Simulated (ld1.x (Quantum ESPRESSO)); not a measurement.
**An ultrasoft potential for Tb, from input to tests**

Aim: build the potential from the settings below, then test how well it stands in for the atom: other configurations, scattering, ghost states and the plane-wave cutoff that it needs.

The numbers are computed with ld1.x (Quantum ESPRESSO) 7.5 (PBE, scalar-relativistic, spin-unpolarised reference atom).

### Step 1. Starting point

The settings as typed:

- element: terbium (Tb, Z = 65)
- type: ultrasoft
- frozen core: [Kr] 4d10
- valence charge: 19
- reference configuration: 4f8 5s2 5p6 5d1 6s2 6p0
- partial waves: 5s (bound): rcut 1.70, rcutus 2.25 bohr; 6s (bound): rcut 1.70, rcutus 2.25 bohr; 5p (bound): rcut 2.00, rcutus 2.40 bohr; 6p (bound, empty): rcut 2.00, rcutus 2.40 bohr; 5d (bound): rcut 2.30, rcutus 2.90 bohr; 5d channel at 4.75 Ry: rcut 2.30, rcutus 2.90 bohr; 4f (bound): rcut 0.85, rcutus 0.90 bohr; 4f channel at 1.35 Ry: rcut 0.85, rcutus 0.90 bohr
- local potential: all-electron potential smoothed inside 1.80 bohr (lloc = -2)
- core correction: not asked for
- augmentation charge: PSQ, radius 0.85 bohr

The outer shells as boxes (Hund's rule for the drawing; the calculation is spin-unpolarised):

```
[Kr] core
4d [↑↓][↑↓][↑↓][↑↓][↑↓]
4f [↑↓][↑ ][↑ ][↑ ][↑ ][↑ ][↑ ]
5s [↑↓]
5p [↑↓][↑↓][↑↓]
5d [↑ ][  ][  ][  ][  ]
6s [↑↓]
6p [  ][  ][  ]
```

The nodes and maxima of the atom's own shells, from an earlier all-electron run, set the scale for the radii.

All-electron outer shells of the reference configuration (PBE, scalar-relativistic, ld1.x):

```json
{"shell": "4p", "level (eV)": "-287.57", "outermost node (bohr)": "0.28", "outermost maximum (bohr)": "0.53"}
{"shell": "4d", "level (eV)": "-153.88", "outermost node (bohr)": "0.26", "outermost maximum (bohr)": "0.55"}
{"shell": "5s", "level (eV)": "-51.27", "outermost node (bohr)": "0.64", "outermost maximum (bohr)": "1.18"}
{"shell": "5p", "level (eV)": "-27.89", "outermost node (bohr)": "0.69", "outermost maximum (bohr)": "1.33"}
{"shell": "4f", "level (eV)": "-8.97", "outermost node (bohr)": "–", "outermost maximum (bohr)": "0.55"}
{"shell": "6s", "level (eV)": "-4.19", "outermost node (bohr)": "1.57", "outermost maximum (bohr)": "3.32"}
{"shell": "5d", "level (eV)": "-2.42", "outermost node (bohr)": "0.77", "outermost maximum (bohr)": "1.94"}
{"shell": "6p", "level (eV)": "-1.33", "outermost node (bohr)": "1.89", "outermost maximum (bohr)": "4.54"}
```

### Step 2. Generation

The input, Tb.in:

```
 &input
   title='Tb', zed=65., rel=1, dft='PBE', iswitch=3,
   config='[Xe] 4f8 5d1 6s2 6p0',
   nld=4, rlderiv=3.15, eminld=-6.0, emaxld=5.0, deld=0.02
 /
 &inputp
   pseudotype=3, tm=.true., lloc=-2, rcloc=1.80,
   nlcc=.false.,
   which_augfun='PSQ', rmatch_augfun=0.85,
   file_pseudopw='Tb.UPF', file_wfcaegen='ae.wfc', file_wfcncgen='nc.wfc', file_beta='beta', file_chi='chi', file_wfcusgen='us.wfc'
 /
8
5S  1  0   2.00   0.00  1.70  2.25  0.0
6S  2  0   2.00   0.00  1.70  2.25  0.0
5P  2  1   6.00   0.00  2.00  2.40  0.0
6P  3  1   0.00   0.00  2.00  2.40  0.0
5D  3  2   1.00   0.00  2.30  2.90  0.0
5D  3  2   0.00   4.75  2.30  2.90  0.0
4F  4  3   8.00   0.00  0.85  0.90  0.0
4F  4  3   0.00   1.35  0.85  0.90  0.0
 &test
   configts(1)='4f8 5s2 5p6 5d1 6s2 6p0'
 /
```

Command:

```sh
$ ld1.x < Tb.in > Tb.out
```

Output in Tb.out (without the banner and most projector matrices):

```text
     Program LD1 v.7.5
     --------------------------- All-electron run ----------------------------

     Tb
     scalar relativistic calculation

     atomic number is 65.00
     dft =PBE   lsd =0 sic =0 latt =0  beta=0.20 tr2=1.0E-14
     Exchange-correlation= PBE
                           (   1   4   3   4   0   0   0)
     mesh =1263 r(mesh) =  99.54529 a.u. xmin = -7.00 dx = 0.01250
     1 Ry =  13.60569312 eV, c = 137.03599908

     n l     nl                  e(Ry)          e(Ha)          e(eV)
     1 0     1S 1( 2.00)     -3812.2776     -1906.1388    -51868.6793
     2 0     2S 1( 2.00)      -632.3798      -316.1899     -8603.9655
     2 1     2P 1( 6.00)      -561.9317      -280.9659     -7645.4709
     3 0     3S 1( 2.00)      -140.7124       -70.3562     -1914.4895
     3 1     3P 1( 6.00)      -118.9913       -59.4957     -1618.9595
     4 0     4S 1( 2.00)       -28.2963       -14.1482      -384.9911
     4 1     4P 1( 6.00)       -21.1363       -10.5682      -287.5742
     3 2     3D 1(10.00)       -90.7048       -45.3524     -1234.1010
     5 0     5S 1( 2.00)        -3.7685        -1.8843       -51.2737
     5 1     5P 1( 6.00)        -2.0498        -1.0249       -27.8887
     4 2     4D 1(10.00)       -11.3101        -5.6550      -153.8814
     4 3     4F 1( 8.00)        -0.6593        -0.3296        -8.9697
     5 2     5D 1( 1.00)        -0.1781        -0.0891        -2.4233
     6 0     6S 1( 2.00)        -0.3083        -0.1541        -4.1941
     6 1     6P 1( 0.00)        -0.0979        -0.0489        -1.3320

     final scf error:  6.3E-15 reached in  30 iterations

     Etot =  -23417.588581 Ry,  -11708.794291 Ha, -318612.523919 eV

     Ekin =   25206.967748 Ry,   12603.483874 Ha,  342958.267744 eV
     Encl =  -57202.371831 Ry,  -28601.185916 Ha, -778277.917041 eV
     Eh   =    9088.829806 Ry,    4544.414903 Ha,  123659.829193 eV
     Exc  =    -511.014305 Ry,    -255.507153 Ha,   -6952.703815 eV

     normalization and overlap integrals

     s(1S/1S) =  1.000000  <r> =   0.0215  <r2> =    0.0006  r(max) =   0.0136
     s(2S/2S) =  1.000000  <r> =   0.0915  <r2> =    0.0099  r(max) =   0.0772
     s(2P/2P) =  1.000000  <r> =   0.0809  <r2> =    0.0080  r(max) =   0.0632
     s(3S/3S) =  1.000000  <r> =   0.2394  <r2> =    0.0655  r(max) =   0.2205
     s(3P/3P) =  1.000000  <r> =   0.2381  <r2> =    0.0657  r(max) =   0.2150
     s(4S/4S) =  1.000000  <r> =   0.5408  <r2> =    0.3301  r(max) =   0.5031
     s(4P/4P) =  1.000000  <r> =   0.5726  <r2> =    0.3729  r(max) =   0.5289
     s(3D/3D) =  1.000000  <r> =   0.2165  <r2> =    0.0551  r(max) =   0.1761
     s(5S/5S) =  1.000000  <r> =   1.3068  <r2> =    1.9213  r(max) =   1.1772
     s(5P/5P) =  1.000000  <r> =   1.5341  <r2> =    2.6766  r(max) =   1.3339
     s(4D/4D) =  1.000000  <r> =   0.6214  <r2> =    0.4479  r(max) =   0.5491
     s(4F/4F) =  1.000000  <r> =   0.8408  <r2> =    0.9337  r(max) =   0.5491
     s(5D/5D) =  1.000000  <r> =   2.8486  <r2> =   10.1273  r(max) =   1.9408
     s(6S/6S) =  1.000000  <r> =   3.9380  <r2> =   17.6463  r(max) =   3.3222
     s(6P/6P) =  1.000000  <r> =   5.6020  <r2> =   36.3090  r(max) =   4.5408

     ------------------------ End of All-electron run ------------------------

     --------------------- Generating US pseudopotential ---------------------

      Generating local potential from pseudized AE potential:
      Matching radius rcloc =   1.8000
      Enforcing V''(0)=0 (lloc=-2)

      Local pseudo, rcloc= 1.778 Estimated cut-off energy=    10.04 Ry
      Wfc-us  5S rcutus= 2.227  Estimated cut-off energy=    11.31 Ry
      Wfc-us  6S rcutus= 2.227  Estimated cut-off energy=    22.92 Ry
      Wfc-us  5P rcutus= 2.400  Estimated cut-off energy=    14.80 Ry
      Wfc-us  6P rcutus= 2.400  Estimated cut-off energy=    27.23 Ry
      Wfc-us  5D rcutus= 2.932  Estimated cut-off energy=    13.31 Ry
      Wfc-us  5D rcutus= 2.932  Estimated cut-off energy=    16.53 Ry
      Wfc-us  4F rcutus= 0.905  Estimated cut-off energy=   190.81 Ry
      Wfc-us  4F rcutus= 0.905  Estimated cut-off energy=   203.02 Ry

     Q pseudized with Bessel functions
     Expected ecutrho=     816.4797 due to l1=  3   l2=  3

     ------------------- End of pseudopotential generation -------------------

     [... the all-electron block is printed once more ...]


     Computing logarithmic derivative in   3.14050
     Computing logarithmic derivative in   3.14050
     Computing the partial wave expansion
     R is outside the sphere for l=    0 j= 0.00
     R is outside the sphere for l=    0 j= 0.00
     R is outside the sphere for l=    1 j= 0.00
     R is outside the sphere for l=    1 j= 0.00
     R is outside the sphere for l=    2 j= 0.00
     R is outside the sphere for l=    2 j= 0.00
     R is outside the sphere for l=    3 j= 0.00
     R is outside the sphere for l=    3 j= 0.00

     ---------------------- Testing the pseudopotential ----------------------

     Tb
     scalar relativistic calculation

     atomic number is 65.00   valence charge is 19.00
     dft =PBE   lsd =0 sic =0 latt =0  beta=0.20 tr2=1.0E-14
     mesh =1263 r(mesh) =  99.54529 xmin = -7.00 dx = 0.01250

     n l     nl             e AE (Ry)        e PS (Ry)    De AE-PS (Ry)
     4 3     4F   1( 8.00)       -0.65926       -0.65921       -0.00005
     1 0     5S   1( 2.00)       -3.76855       -3.76851       -0.00004
     2 1     5P   1( 6.00)       -2.04978       -2.04975       -0.00003
     3 2     5D   1( 1.00)       -0.17811       -0.17810       -0.00001
     2 0     6S   1( 2.00)       -0.30826       -0.30825       -0.00001
     3 1     6P   1( 0.00)       -0.09790       -0.09789       -0.00000

     eps = 2.3E-16  iter =  6

     Etot =  -23417.588581 Ry,  -11708.794291 Ha, -318612.523919 eV
     Etotps =  -260.979660 Ry,    -130.489830 Ha,   -3550.809165 eV

     Ekin =     167.566960 Ry,      83.783480 Ha,    2279.864642 eV
     Encl =    -550.246787 Ry,    -275.123393 Ha,   -7486.488919 eV
     Ehrt =     243.270823 Ry,     121.635411 Ha,    3309.868161 eV
     Ecxc =     -27.038391 Ry,     -13.519196 Ha,    -367.876054 eV
     Epseu=     -94.532265 Ry,     -47.266133 Ha,   -1286.176994 eV

     ---------------------- End of pseudopotential test ----------------------
```

Run time: 3.3 s. Hardware: 1 thread of Intel Xeon 6975P-C, shared host. (Generation and the later configuration tests together.)

Partial waves on a coarse radial grid (AE all-electron, PS pseudo):

```
r (bohr)    5d AE   5d PS    6p AE    6p PS
   0.145   0.1658  0.0009  -0.0645  -0.0192
   0.290  -0.0766  0.0067   0.0200  -0.0726
   0.435  -0.2517  0.0217   0.1087  -0.1491
   0.580  -0.2090  0.0490   0.0619  -0.2326
   0.725  -0.0575  0.0897  -0.0356  -0.3063
   0.870   0.1150  0.1433  -0.1206  -0.3560
   1.015   0.2688  0.2074  -0.1719  -0.3731
   1.160   0.3917  0.2780  -0.1889  -0.3559
   1.305   0.4827  0.3505  -0.1784  -0.3089
   1.450   0.5458  0.4197  -0.1484  -0.2414
   1.595   0.5859  0.4808  -0.1057  -0.1643
   1.740   0.6082  0.5303  -0.0561  -0.0870
   1.885   0.6169  0.5659  -0.0034  -0.0161
   2.030   0.6158  0.5868   0.0494   0.0460
   2.175   0.6076  0.5942   0.1007   0.1003
   2.320   0.5945  0.5900   0.1492   0.1492
   2.465   0.5781  0.5776   0.1944   0.1944
   2.610   0.5596  0.5600   0.2359   0.2359
   2.755   0.5398  0.5400   0.2735   0.2735
   2.900   0.5195  0.5195   0.3074   0.3074
   3.045   0.4989  0.4989   0.3376   0.3376
   3.190   0.4783  0.4783   0.3641   0.3641
   3.335   0.4579  0.4579   0.3871   0.3871
   3.480   0.4377  0.4377   0.4067   0.4067
   3.625   0.4179  0.4179   0.4232   0.4232
   3.770   0.3984  0.3984   0.4366   0.4366
```

[end of part 1 of 2]
